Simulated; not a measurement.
Write a Python script for the program's Python interface that makes harmonic frequencies at the relaxed geometry of BFGeH₄O, SMILES B[O][GeH2][F]. Level of theory (for the species named): PBE0, def2-SVP basis, multiplicity 1.

```xyz
8

B    -0.5532    1.3061   -0.1508
O    -1.0093    0.1230    0.5229
Ge    0.2924   -1.0358    0.2157
F     0.4524   -1.4537   -1.4774
H    -0.9243    1.5289   -1.3014
H     0.0117    2.1948    0.4146
H     1.7100   -0.4194    0.6620
H     0.1126   -2.3011    1.0587
```

Script `freq_bfgeh4o.py`:
```python
import dft as az
import numpy as np

geometry_ang = [
    ("B", (-0.5532, 1.3061, -0.1508)),
    ("O", (-1.0093, 0.123, 0.5229)),
    ("Ge", (0.2924, -1.0358, 0.2157)),
    ("F", (0.4524, -1.4537, -1.4774)),
    ("H", (-0.9243, 1.5289, -1.3014)),
    ("H", (0.0117, 2.1948, 0.4146)),
    ("H", (1.71, -0.4194, 0.662)),
    ("H", (0.1126, -2.3011, 1.0587)),
]
system = az.Crystal.molecule()
for symbol, xyz in geometry_ang:
    system = system.atom(symbol, xyz)

job = system.calculation()
job = job.basis(gaussian="def2-SVP")
job = job.functional("pbe0")
symbols = [site.symbol for site in system.cartesian_sites]
start = np.array([site.position_ang for site in system.cartesian_sites], dtype=float)
r = job.relax(force_tolerance=0.003).run(threads=1, backend="cpu").report
end = np.array(r["positions_ang"])

print("final positions (A) and the move of each atom")
for symbol, xyz, old in zip(symbols, end, start):
    print(f"{symbol:2s} {xyz[0]:10.5f} {xyz[1]:10.5f} {xyz[2]:10.5f}   {np.linalg.norm(xyz - old):7.4f}")

minimum = az.Crystal.molecule()
for symbol, xyz in zip(symbols, end):
    minimum = minimum.atom(symbol, xyz.tolist())
vibrating = (
    minimum.calculation()
    .basis(gaussian="def2-SVP")
    .functional("pbe0")
    .phonons(temperatures=(298.15, 498.15, 100))
)
vib = vibrating.run(threads=1, backend="cpu").report["vibrations"]
sums = vib["harmonic_sums"]
modes = [m["omega_inv_cm"] for m in sums["modes_at_gamma"] if m["rigid_motion"] == "no"]
print("frequencies (1/cm):", " ".join(f"{w:.0f}" for w in modes))
print("imaginary modes:", sum(w < 0 for w in modes), " zero-point energy:", round(sums["zero_point_energy_ev"], 4), "eV")
print("T (K)   F_vib (eV)   S_vib (meV/K)   C_vib (meV/K)")
for row in zip(sums["temperatures_k"], sums["vibrational_free_energy_ev"], vib["entropy_ev_per_k"], vib["heat_capacity_ev_per_k"]):
    print(f"{row[0]:6.1f} {row[1]:11.4f} {1000 * row[2]:13.4f} {1000 * row[3]:15.4f}")
```

```console
$ python freq_bfgeh4o.py
final positions (A) and the move of each atom
B    -0.65655    1.40297   -0.27579    0.1889
O    -0.83565    0.07175   -0.15278    0.6995
Ge    0.42565   -1.11663    0.28117    0.1690
F     1.04121   -1.70217   -1.22953    0.6855
H    -1.60489    2.07143   -0.62174    1.1043
H     0.42510    1.90856   -0.03400    0.6738
H     1.57761   -0.41311    1.00342    0.3662
H    -0.28017   -2.27999    0.97354    0.4025
frequencies (1/cm): 50 209 218 331 591 625 668 731 824 854 1017 1061 1206 1386 2205 2237 2529 2641
imaginary modes: 0  zero-point energy: 1.2015 eV
T (K)   F_vib (eV)   S_vib (meV/K)   C_vib (meV/K)
 298.1      1.1273        0.5282          0.5682
 398.1      1.0651        0.7161          0.7327
 498.1      0.9844        0.8948          0.8621
```

The frequencies are harmonic and unscaled, in a modest basis. The result belongs to the one conformer reached from this start, and soft torsions count as harmonic oscillators. Wall time of the script: 2.3 min on 1 thread of Intel(R) Xeon(R) 6975P-C (Granite Rapids), with other jobs on the host, peak memory 0.28 GiB.

(Lines on the test bed's own set-up are left out of the output.)
